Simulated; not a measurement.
# C2H9F2NOSi2: molecular dynamics

The plan is to follow the molecule's vibrations and see whether its bonds hold. The start is relaxed first. Runs: 150 steps of 0.25 fs under a Nosé-Hoover thermostat at 200 K; 150 steps of 0.5 fs at constant energy, with velocities drawn for 200 K. SMILES of the start: CN(C)[Si](F)(F)O[SiH3].

Program: an electronic-structure code. Level of theory: RKS PBE0-D4/STO-3G. These are calculated values, not measurements.

**1. The system as given**

Bond lengths (14 of 16 bonds, heavy atoms first): Si1–N2 1.820 Å, N2–C3 1.470 Å, N2–C7 1.470 Å, Si1–O11 1.680 Å, O11–Si12 1.680 Å, Si1–F16 1.589 Å, Si1–F17 1.589 Å, C3–H4 1.110 Å, C3–H5 1.110 Å, C3–H6 1.110 Å, C7–H8 1.110 Å, C7–H9 1.110 Å, C7–H10 1.110 Å, Si12–H13 1.460 Å. Angles (14 of 28 angles, heavy atoms first): Si1–N2–C3 120.0°, Si1–N2–C7 120.0°, C3–N2–C7 120.0°, N2–Si1–O11 109.4°, N2–Si1–F16 109.5°, N2–Si1–F17 109.5°, O11–Si1–F16 109.5°, O11–Si1–F17 109.5°, F16–Si1–F17 109.5°, Si1–O11–Si12 125.0°, N2–C3–H4 109.5°, N2–C3–H5 109.5°, N2–C3–H6 109.5°, N2–C7–H8 109.5°.

As a file:

```xyz
17

Si    0.0000    0.0000    0.0000
N     0.0000    0.0000    1.8200
C    -1.2162   -0.3762    2.5550
H    -1.8642   -0.9999    1.9045
H    -0.9378   -0.9533    3.4614
H    -1.7663    0.5401    2.8549
C     1.2162    0.3762    2.5550
H     1.4641   -0.4163    3.2916
H     2.0585    0.4943    1.8418
H     1.0457    1.3351    3.0874
O     1.5842    0.0000   -0.5594
Si    2.4906   -1.3762   -0.8866
H     1.6598   -2.3521   -1.5857
H     3.6318   -1.0202   -1.7249
H     2.9691   -1.9538    0.3660
F    -0.7489    1.2974   -0.5295
F    -0.7489   -1.2974   -0.5295
```

**2. Relaxing the start**

The input, input.yaml:

```yaml
crystal:
  periodic: [false, false, false]
  atoms:
    - { symbol: Si, position_ang: [0.0, 0.0, 0.0] }
    - { symbol: "N", position_ang: [0.0, 0.0, 1.82] }
    - { symbol: C, position_ang: [-1.2162, -0.3762, 2.555] }
    - { symbol: H, position_ang: [-1.8642, -0.9999, 1.9045] }
    - { symbol: H, position_ang: [-0.9378, -0.9533, 3.4614] }
    - { symbol: H, position_ang: [-1.7663, 0.5401, 2.8549] }
    - { symbol: C, position_ang: [1.2162, 0.3762, 2.555] }
    - { symbol: H, position_ang: [1.4641, -0.4163, 3.2916] }
    - { symbol: H, position_ang: [2.0585, 0.4943, 1.8418] }
    - { symbol: H, position_ang: [1.0457, 1.3351, 3.0874] }
    - { symbol: O, position_ang: [1.5842, 0.0, -0.5594] }
    - { symbol: Si, position_ang: [2.4906, -1.3762, -0.8866] }
    - { symbol: H, position_ang: [1.6598, -2.3521, -1.5857] }
    - { symbol: H, position_ang: [3.6318, -1.0202, -1.7249] }
    - { symbol: H, position_ang: [2.9691, -1.9538, 0.366] }
    - { symbol: F, position_ang: [-0.7489, 1.2974, -0.5295] }
    - { symbol: F, position_ang: [-0.7489, -1.2974, -0.5295] }
basis:
  gaussian: { orbitals: STO-3G }
hamiltonian:
  xc: pbe0
  dispersion: d4
relax:
  f_tol: 0.02
  max_steps: 40
```

Command:

```bash
$ dft run input.yaml --threads 1 --pin off --max-ram 2048MiB --backend cpu --events-out ev --progress --plain --runs-dir out
```

Log, cut to the lines that bear on the results:

```text
Warning: RAYON_NUM_THREADS=1 ignored (pool sized by the plan → 1); use --threads N
[...]
Functional definition: PBE0
[...]
832 factors; integrals over basis functions are off by at most 1.1e-5 eV
[...]
mean field -26597.23345108 eV, -977.4303010750 hartree, gradient 5.9e-5 eV, S^2 0.000000; 0 other end points of the search recorded, 0 dependent functions left out
[...]
reference -26597.23347182 eV, -977.4303018370 hartree; 41, 41 occupied and 16, 16 virtual orbitals, 832 factors
relax step   1: F+E_penalty+E_count = -26597.61782898 eV  Δ(F+E_penalty+E_count) = +0.000e0 eV  max|allowed force component| = 3.437e0 eV/Å  Δτ_max = 0.0000 Å  (22 SCF iters, accepted)
[...]
relax step   4: F+E_penalty+E_count = -26597.96274379 eV  Δ(F+E_penalty+E_count) = -2.132e-2 eV  max|allowed force component| = 5.358e-1 eV/Å  Δτ_max = 0.1192 Å  (25 SCF iters, accepted)
[...]
relax step   7: F+E_penalty+E_count = -26597.99061091 eV  Δ(F+E_penalty+E_count) = -6.316e-3 eV  max|allowed force component| = 1.481e-1 eV/Å  Δτ_max = 0.0929 Å  (24 SCF iters, accepted)
[...]
relax step  10: F+E_penalty+E_count = -26597.99852703 eV  Δ(F+E_penalty+E_count) = -1.134e-3 eV  max|allowed force component| = 3.128e-1 eV/Å  Δτ_max = 0.0647 Å  (26 SCF iters, accepted)
[...]
relax step  13: F+E_penalty+E_count = -26598.00282630 eV  Δ(F+E_penalty+E_count) = +8.882e-5 eV  max|allowed force component| = 1.815e-1 eV/Å  Δτ_max = 0.1969 Å  (24 SCF iters, rejected (line search))
[...]
relax step  14: F+E_penalty+E_count = -26598.00506469 eV  Δ(F+E_penalty+E_count) = -2.150e-3 eV  max|allowed force component| = 5.078e-2 eV/Å  Δτ_max = 0.0961 Å  (24 SCF iters, accepted)
[...]
relax step  15: F+E_penalty+E_count = -26598.00617457 eV  Δ(F+E_penalty+E_count) = -1.110e-3 eV  max|allowed force component| = 1.038e-1 eV/Å  Δτ_max = 0.1000 Å  (25 SCF iters, accepted)
[...]
833 factors; integrals over basis functions are off by at most 2.1e-5 eV
mean field -26597.61712523 eV, -977.4444008396 hartree, gradient 1.4e-5 eV, S^2 0.000000; 0 other end points of the search recorded, 0 dependent functions left out
[...]
reference -26597.61714576 eV, -977.4444015944 hartree; 41, 41 occupied and 16, 16 virtual orbitals, 833 factors
```

**3. The output, continued: start relaxed**

The log, continued, cut to the lines that bear on the results:

```text
relax step  16: F+E_penalty+E_count = -26598.00721536 eV  Δ(F+E_penalty+E_count) = -1.041e-3 eV  max|allowed force component| = 9.707e-2 eV/Å  Δτ_max = 0.0406 Å  (25 SCF iters, accepted)
[...]
relax step  19: F+E_penalty+E_count = -26598.01179353 eV  Δ(F+E_penalty+E_count) = -1.599e-3 eV  max|allowed force component| = 8.574e-2 eV/Å  Δτ_max = 0.0552 Å  (26 SCF iters, accepted)
[...]
relax step  22: F+E_penalty+E_count = -26598.01637964 eV  Δ(F+E_penalty+E_count) = -1.158e-3 eV  max|allowed force component| = 6.365e-2 eV/Å  Δτ_max = 0.0297 Å  (25 SCF iters, accepted)
[...]
relax step  25: F+E_penalty+E_count = -26598.01852866 eV  Δ(F+E_penalty+E_count) = -4.407e-4 eV  max|allowed force component| = 3.496e-2 eV/Å  Δτ_max = 0.0076 Å  (22 SCF iters, accepted)
[...]
Atom 7 at     1.495259    -0.146953     3.306054 Å, force     0.000590     0.001589    -0.000978 eV/Å
Atom 8 at     2.025508     0.842706     1.921248 Å, force    -0.005001    -0.001938     0.003029 eV/Å
Atom 9 at     0.661472     1.385677     2.940316 Å, force     0.002724    -0.004610    -0.002167 eV/Å
Atom 10 at     1.396145    -0.058294    -0.960022 Å, force    -0.012494     0.002813     0.012962 eV/Å
Atom 11 at     2.290972    -1.453558    -0.601802 Å, force     0.001235     0.007142    -0.006868 eV/Å
Atom 12 at     1.455672    -2.625823    -0.438305 Å, force     0.004512     0.004824     0.005325 eV/Å
Atom 13 at     3.171039    -1.658704    -1.728702 Å, force     0.000483    -0.001709     0.002889 eV/Å
Atom 14 at     3.096927    -1.287073     0.589759 Å, force    -0.006609    -0.006708    -0.003400 eV/Å
Atom 15 at    -0.207062     1.879273    -0.217806 Å, force     0.000307    -0.016193    -0.001536 eV/Å
Atom 16 at    -1.269099    -0.482994    -0.646705 Å, force     0.013882     0.014011     0.007560 eV/Å
Dipole moment:     0.023995    -0.064151     0.230780 e Å
```

Run time: 3.1 min. Hardware: 1 thread of Arm Neoverse V1, shared host; peak memory 0.2 GiB.

The steps of the relaxation:

| step | energy from step 1 (eV) | largest force component (eV/Å) |
| --- | --- | --- |
| 1 | 0.0000 | 3.4371 |
| 2 | -0.2620 | 1.6348 |
| 3 | -0.3236 | 0.2221 |
| 4 | -0.3449 | 0.5358 |
| 5 | -0.3583 | 0.2249 |
| 6 | -0.3665 | 0.1119 |
| 7 | -0.3728 | 0.1481 |
| 8 | -0.3761 | 0.1299 |
| 9 | -0.3796 | 0.1479 |
| 10 | -0.3807 | 0.3128 |
| 11 | -0.3839 | 0.0801 |
| 12 | -0.3851 | 0.0508 |
| 13x | -0.3850 | 0.1815 |
| 14 | -0.3872 | 0.0508 |
| 15 | -0.3883 | 0.1038 |
| 16 | -0.3894 | 0.0971 |
| 17 | -0.3913 | 0.1371 |
| 18 | -0.3924 | 0.1142 |
| 19 | -0.3940 | 0.0857 |
| 20 | -0.3961 | 0.0750 |
| 21 | -0.3974 | 0.1063 |
| 22 | -0.3986 | 0.0637 |
| 23 | -0.3996 | 0.0282 |
| 24 | -0.4003 | 0.0634 |
| 25 | -0.4007 | 0.0350 |
| 26 | -0.4011 | 0.0113 |
| 27 | -0.4014 | 0.0117 |
| 28 | -0.4015 | 0.0162 |

Step 1 is the start. 1 step was tried and not accepted (13; marked x where the table lists them).

After: Bond lengths (14 of 16 bonds, heavy atoms first): Si1–N2 1.747 Å, N2–C3 1.479 Å, N2–C7 1.479 Å, Si1–O11 1.664 Å, O11–Si12 1.696 Å, Si1–F16 1.622 Å, Si1–F17 1.626 Å, C3–H4 1.102 Å, C3–H5 1.104 Å, C3–H6 1.109 Å, C7–H8 1.104 Å, C7–H9 1.102 Å, C7–H10 1.109 Å, Si12–H13 1.449 Å. Angles (14 of 28 angles, heavy atoms first): Si1–N2–C3 118.1°, Si1–N2–C7 118.7°, C3–N2–C7 112.2°, N2–Si1–O11 110.5°, N2–Si1–F16 114.7°, N2–Si1–F17 106.7°, O11–Si1–F16 105.8°, O11–Si1–F17 111.4°, F16–Si1–F17 107.8°, Si1–O11–Si12 119.0°, N2–C3–H4 109.0°, N2–C3–H5 110.5°, N2–C3–H6 113.4°, N2–C7–H8 110.2°.

**4. Run 1**

150 steps of 0.25 fs under a Nosé-Hoover thermostat at 200 K, from the relaxed start.

The input, input.yaml:

```yaml
crystal:
  periodic: [false, false, false]
  atoms:
    - { symbol: Si, position_ang: [0.039046, 0.283379, -0.059822] }
    - { symbol: "N", position_ang: [0.2447, -0.263708, 1.58672] }
    - { symbol: C, position_ang: [-0.939651, -0.789945, 2.299086] }
    - { symbol: H, position_ang: [-1.59933, -1.293072, 1.573943] }
    - { symbol: H, position_ang: [-0.63594, -1.526466, 3.063673] }
    - { symbol: H, position_ang: [-1.530212, -0.00414, 2.812254] }
    - { symbol: C, position_ang: [1.142254, 0.497396, 2.482111] }
    - { symbol: H, position_ang: [1.495259, -0.146953, 3.306054] }
    - { symbol: H, position_ang: [2.025508, 0.842706, 1.921248] }
    - { symbol: H, position_ang: [0.661472, 1.385677, 2.940316] }
    - { symbol: O, position_ang: [1.396145, -0.058294, -0.960022] }
    - { symbol: Si, position_ang: [2.290972, -1.453558, -0.601802] }
    - { symbol: H, position_ang: [1.455672, -2.625823, -0.438305] }
    - { symbol: H, position_ang: [3.171039, -1.658704, -1.728702] }
    - { symbol: H, position_ang: [3.096927, -1.287073, 0.589759] }
    - { symbol: F, position_ang: [-0.207062, 1.879273, -0.217806] }
    - { symbol: F, position_ang: [-1.269099, -0.482994, -0.646705] }
basis:
  gaussian: { orbitals: STO-3G }
hamiltonian:
  xc: pbe0
  dispersion: d4
md:
  timestep: 0.25
  n_steps: 150
  ensemble: nvt_nose_hoover
  temperature: 200.0
  initial_velocities: maxwell_boltzmann
  seed: 514503
  nose_hoover: { tau: 300.0, chain_length: 3 }
```

Command:

```bash
$ dft run input.yaml --threads 1 --pin off --max-ram 2048MiB --backend cpu --events-out ev --progress --plain --runs-dir out
```

Log, cut to the lines that bear on the results:

```text
Warning: RAYON_NUM_THREADS=1 ignored (pool sized by the plan → 1); use --threads N
[...]
[... 1 set-up line as earlier in the session ...]
[...]
832 factors; integrals over basis functions are off by at most 1.3e-5 eV
[...]
mean field -26597.62484288 eV, -977.4446844581 hartree, gradient 5.0e-5 eV, S^2 0.000000; 0 other end points of the search recorded, 0 dependent functions left out
[...]
reference -26597.62486337 eV, -977.4446852114 hartree; 41, 41 occupied and 16, 16 virtual orbitals, 832 factors
md step     0: t =     0.00 fs  T =   200.0 K  F+E_penalty+E_count = -26598.01933529 eV  E_kin = 0.387780 eV  conserved = -26597.63155529 eV  (22 SCF iters)
[...]
md step    18: t =     4.50 fs  T =   112.9 K  F+E_penalty+E_count = -26597.85010227 eV  E_kin = 0.218840 eV  conserved = -26597.63127268 eV  (20 SCF iters)
[...]
md step    36: t =     9.00 fs  T =   106.9 K  F+E_penalty+E_count = -26597.83839511 eV  E_kin = 0.207198 eV  conserved = -26597.63125171 eV  (20 SCF iters)
[...]
md step    54: t =    13.50 fs  T =   108.5 K  F+E_penalty+E_count = -26597.84139735 eV  E_kin = 0.210315 eV  conserved = -26597.63123811 eV  (21 SCF iters)
[...]
md step    72: t =    18.00 fs  T =    92.4 K  F+E_penalty+E_count = -26597.81009029 eV  E_kin = 0.179156 eV  conserved = -26597.63120402 eV  (20 SCF iters)
md step    73: t =    18.25 fs  T =    98.2 K  F+E_penalty+E_count = -26597.82133559 eV  E_kin = 0.190344 eV  conserved = -26597.63126953 eV  (21 SCF iters)
```

**5. The log goes on: dynamics from the start**

Output, continued, cut to the lines that bear on the results:

```text
md step    74: t =    18.50 fs  T =   103.5 K  F+E_penalty+E_count = -26597.83176256 eV  E_kin = 0.200719 eV  conserved = -26597.63133053 eV  (20 SCF iters)
[...]
md step    93: t =    23.25 fs  T =    83.4 K  F+E_penalty+E_count = -26597.79238586 eV  E_kin = 0.161668 eV  conserved = -26597.63117821 eV  (21 SCF iters)
[...]
md step   112: t =    28.00 fs  T =    81.0 K  F+E_penalty+E_count = -26597.78752523 eV  E_kin = 0.157070 eV  conserved = -26597.63113001 eV  (21 SCF iters)
[...]
md step   131: t =    32.75 fs  T =    79.5 K  F+E_penalty+E_count = -26597.78431982 eV  E_kin = 0.154133 eV  conserved = -26597.63115003 eV  (20 SCF iters)
[...]
md step   149: t =    37.25 fs  T =   103.8 K  F+E_penalty+E_count = -26597.83128118 eV  E_kin = 0.201286 eV  conserved = -26597.63123919 eV  (20 SCF iters)
[...]
Atom 7 at     1.356378    -0.191818     3.336994 Å, force     0.680251    -0.471791     0.906364 eV/Å
Atom 8 at     2.015861     0.712554     1.904812 Å, force     0.144082    -0.101512     0.555856 eV/Å
Atom 9 at     0.734584     1.425120     2.930380 Å, force     0.027590    -0.202384     0.014440 eV/Å
Atom 10 at     1.302562    -0.097543    -0.995493 Å, force     1.474894    -0.589321    -0.012752 eV/Å
Atom 11 at     2.335245    -1.413236    -0.642531 Å, force    -0.770459     0.392712    -0.184956 eV/Å
Atom 12 at     1.526859    -2.585129    -0.387190 Å, force     0.126337    -0.172740     0.004187 eV/Å
Atom 13 at     3.100574    -1.596651    -1.852467 Å, force     0.203996    -0.079726     0.123296 eV/Å
Atom 14 at     3.180949    -1.193058     0.518014 Å, force     0.028329     0.069244    -0.191903 eV/Å
Atom 15 at    -0.125554     1.865630    -0.245357 Å, force    -0.201000     0.113216     0.188300 eV/Å
Atom 16 at    -1.242737    -0.491772    -0.678092 Å, force    -0.354754     0.020198     0.206024 eV/Å
Dipole moment:     0.104034    -0.095270     0.307638 e Å
```

Wall time 15 min (1 thread of Arm Neoverse V1, shared host); peak memory 0.17 GiB.

**6. The trajectory**

One step in 8; energies are changes from step 0:

```csv
time (fs),T (K),potential energy change (meV/atom),conserved energy change (meV/atom)
0.0,200,0.0,0.00
2.0,138,7.1,0.03
4.0,110,10.3,0.02
6.0,104,10.9,0.02
8.0,87,12.9,0.03
10.0,123,8.8,0.01
12.0,114,9.8,0.02
14.0,107,10.7,0.02
16.0,80,13.8,0.03
18.0,92,12.3,0.02
20.0,107,10.7,0.01
22.0,71,14.7,0.03
24.0,96,11.9,0.01
26.0,85,13.1,0.02
28.0,81,13.6,0.02
30.0,108,10.6,0.01
32.0,86,13.0,0.02
34.0,77,14.2,0.02
36.0,85,13.2,0.02
37.5,108,10.6,0.02
```

time (fs), T (K) and a bar:
```
      0.0        200 ##############################
      1.8        149 ##################
      3.2        109 ########
      5.0        114 #########
      6.5         95 #####
      8.2         91 ####
      9.8        121 ###########
     11.5        118 ##########
     13.0        110 ########
     14.8         99 ######
     16.2         77 
     18.0         92 ####
     19.5        112 #########
     21.2         80 #
     22.8         75 
     24.5        101 ######
     26.0         85 ##
     27.8         77 
     29.2        104 #######
     31.0        100 ######
     32.5         81 #
     34.2         77 
     35.8         83 ##
     37.5        108 ########
```

**7. Frames from the trajectory**

Positions (Å) and forces (eV/Å):

```xyz
17
time_fs=6.2 T=100 dE=0.1945
Si    0.047    0.281   -0.051   -0.597    0.171    0.567
N     0.248   -0.254    1.620   -1.859   -1.147   -0.853
C    -0.973   -0.803    2.319    0.880    0.178   -0.215
H    -1.625   -1.345    1.624    0.003    0.179   -0.435
H    -0.716   -1.527    3.101    0.516   -0.198    0.199
H    -1.562   -0.034    2.826   -0.341    0.515    0.049
C     1.134    0.491    2.476    1.715    1.384   -0.090
H     1.551   -0.101    3.277   -0.107   -0.831    0.979
H     2.057    0.772    1.907   -0.778    0.191    0.072
H     0.720    1.415    2.940   -0.059   -0.096   -0.172
O     1.364   -0.054   -0.969    0.902   -0.791   -0.379
Si    2.295   -1.452   -0.615   -0.465    0.698    0.352
H     1.499   -2.647   -0.378    0.075    0.153   -0.161
H     3.179   -1.646   -1.741    0.028   -0.041    0.063
H     3.027   -1.158    0.605    0.217   -0.247   -0.189
F    -0.191    1.879   -0.232   -0.028   -0.099    0.111
F    -1.252   -0.482   -0.658   -0.101   -0.020    0.101
17
time_fs=12.5 T=111 dE=0.1729
Si    0.047    0.280   -0.036   -0.511    0.011    0.269
N     0.211   -0.269    1.634    0.030    0.238   -0.262
C    -0.987   -0.809    2.339   -0.011    0.641   -0.006
H    -1.618   -1.326    1.581    0.267    0.033    0.402
H    -0.670   -1.528    3.137   -0.306    0.383   -0.439
H    -1.628   -0.001    2.806    0.520   -0.680   -0.173
C     1.163    0.502    2.487   -0.863   -1.352    1.031
H     1.500   -0.158    3.358   -0.148    0.979   -1.160
H     1.994    0.790    1.851    0.840    0.037   -0.080
H     0.743    1.434    2.908   -0.154    0.022    0.152
O     1.351   -0.066   -0.987    0.599   -0.547   -0.190
Si    2.295   -1.441   -0.624   -0.068    0.621    0.314
H     1.540   -2.649   -0.367   -0.078    0.010   -0.103
H     3.196   -1.646   -1.734   -0.031   -0.009   -0.003
H     3.037   -1.108    0.574    0.226   -0.269   -0.050
F    -0.176    1.877   -0.244   -0.031   -0.055    0.197
F    -1.236   -0.482   -0.668   -0.282   -0.064    0.102
17
time_fs=18.8 T=108 dE=0.1789
Si    0.042    0.280   -0.017    0.070   -0.224   -0.601
N     0.176   -0.278    1.639    2.019    1.313   -0.007
C    -0.992   -0.799    2.350    0.296   -0.016   -0.529
H    -1.581   -1.332    1.600   -0.406   -0.357   -0.052
H    -0.671   -1.495    3.127   -0.013   -0.342    0.388
H    -1.635   -0.041    2.801   -0.334    0.498    0.374
C     1.174    0.500    2.497   -1.618   -0.245   -1.226
H     1.488   -0.115    3.336    0.364   -0.354    0.429
H     2.038    0.782    1.870   -0.008   -0.182    0.199
H     0.734    1.433    2.901    0.038   -0.009    0.061
O     1.350   -0.090   -1.007   -0.444    0.407    0.414
Si    2.294   -1.422   -0.629    0.676   -0.606    0.303
H     1.552   -2.652   -0.390   -0.004    0.220   -0.022
H     3.201   -1.649   -1.731   -0.117    0.052   -0.114
H     3.123   -1.149    0.531   -0.100   -0.083    0.015
F    -0.161    1.874   -0.253   -0.033   -0.003    0.261
F    -1.226   -0.483   -0.675   -0.386   -0.069    0.106
17
time_fs=25.0 T=100 dE=0.1948
Si    0.036    0.277   -0.007    0.393   -0.174   -1.254
N     0.185   -0.257    1.644    0.339    0.074   -0.188
C    -0.997   -0.790    2.354   -0.177   -0.474    0.397
H    -1.615   -1.395    1.661    0.100    0.396   -0.064
H    -0.701   -1.491    3.159    0.241    0.173   -0.076
H    -1.650   -0.032    2.845    0.167    0.047   -0.310
C     1.145    0.484    2.487    0.780    0.589    0.018
H     1.525   -0.099    3.328   -0.363   -0.575    0.477
H     2.093    0.725    1.936   -0.947    0.076   -0.122
H     0.734    1.426    2.916    0.130   -0.124   -0.178
O     1.340   -0.105   -1.019   -0.694    0.826    0.765
Si    2.303   -1.410   -0.631    0.837   -0.965   -0.064
H     1.539   -2.619   -0.413   -0.057   -0.021    0.085
H     3.168   -1.634   -1.766   -0.068    0.040   -0.079
H     3.189   -1.221    0.501   -0.204    0.150    0.095
F    -0.147    1.871   -0.256   -0.082    0.001    0.301
F    -1.224   -0.485   -0.680   -0.396   -0.038    0.197
17
time_fs=31.2 T=96 dE=0.2022
Si    0.036    0.272   -0.012    0.005    0.041   -0.892
N     0.202   -0.235    1.643   -1.807   -1.211   -0.576
C    -1.001   -0.789    2.365    0.536    0.690    0.030
H    -1.645   -1.370    1.678    0.298    0.114   -0.003
H    -0.658   -1.454    3.189   -0.152    0.190   -0.280
H    -1.634    0.018    2.818    0.299   -0.396   -0.142
C     1.128    0.471    2.490    0.527   -0.535    2.019
H     1.433   -0.187    3.371   -0.202    0.867   -1.046
H     2.003    0.715    1.902    0.888    0.141   -0.230
H     0.751    1.421    2.904   -0.207    0.227    0.232
O     1.317   -0.103   -1.013    0.387    0.161    0.566
Si    2.320   -1.409   -0.635   -0.325   -0.548   -0.348
H     1.506   -2.595   -0.407    0.236    0.085    0.022
H     3.113   -1.608   -1.827    0.112   -0.045    0.114
H     3.193   -1.240    0.509   -0.045    0.188   -0.005
F    -0.135    1.868   -0.253   -0.156    0.048    0.269
F    -1.230   -0.488   -0.682   -0.394   -0.013    0.269
17
time_fs=37.5 T=108 dE=0.1801
Si    0.035    0.267   -0.028   -0.709    0.204   -0.043
N     0.181   -0.239    1.629    0.059   -0.097    0.082
C    -0.985   -0.772    2.371    0.719    0.524   -0.925
H    -1.608   -1.327    1.671   -0.308   -0.462   -0.137
H    -0.637   -1.407    3.185   -0.002   -0.471    0.362
H    -1.590    0.028    2.791   -0.572    0.510    0.515
C     1.128    0.468    2.518   -0.546    0.815   -1.462
H     1.356   -0.192    3.337    0.680   -0.472    0.906
H     2.016    0.713    1.905    0.144   -0.102    0.556
H     0.735    1.425    2.930    0.028   -0.202    0.014
O     1.303   -0.098   -0.996    1.475   -0.589   -0.013
Si    2.335   -1.413   -0.642   -0.770    0.393   -0.185
H     1.527   -2.585   -0.387    0.126   -0.173    0.004
H     3.101   -1.597   -1.853    0.204   -0.080    0.123
H     3.181   -1.193    0.518    0.028    0.069   -0.192
F    -0.126    1.866   -0.245   -0.201    0.113    0.188
F    -1.243   -0.492   -0.678   -0.355    0.020    0.206
```

Reading of run 1. Against a set 200 K the second half averages 89 K with a spread of 12 K; 13 meV/atom has gone into potential energy, and a thermostat that acts over some 300 fs has not made it up in 38 fs. The conserved energy strays from its start by at most 0.03 meV/atom, 0.3 % of the mean kinetic energy, so a step of 0.25 fs is short enough over this time. The bonding pattern survives the run.

(Continued in part 2 of 2.)
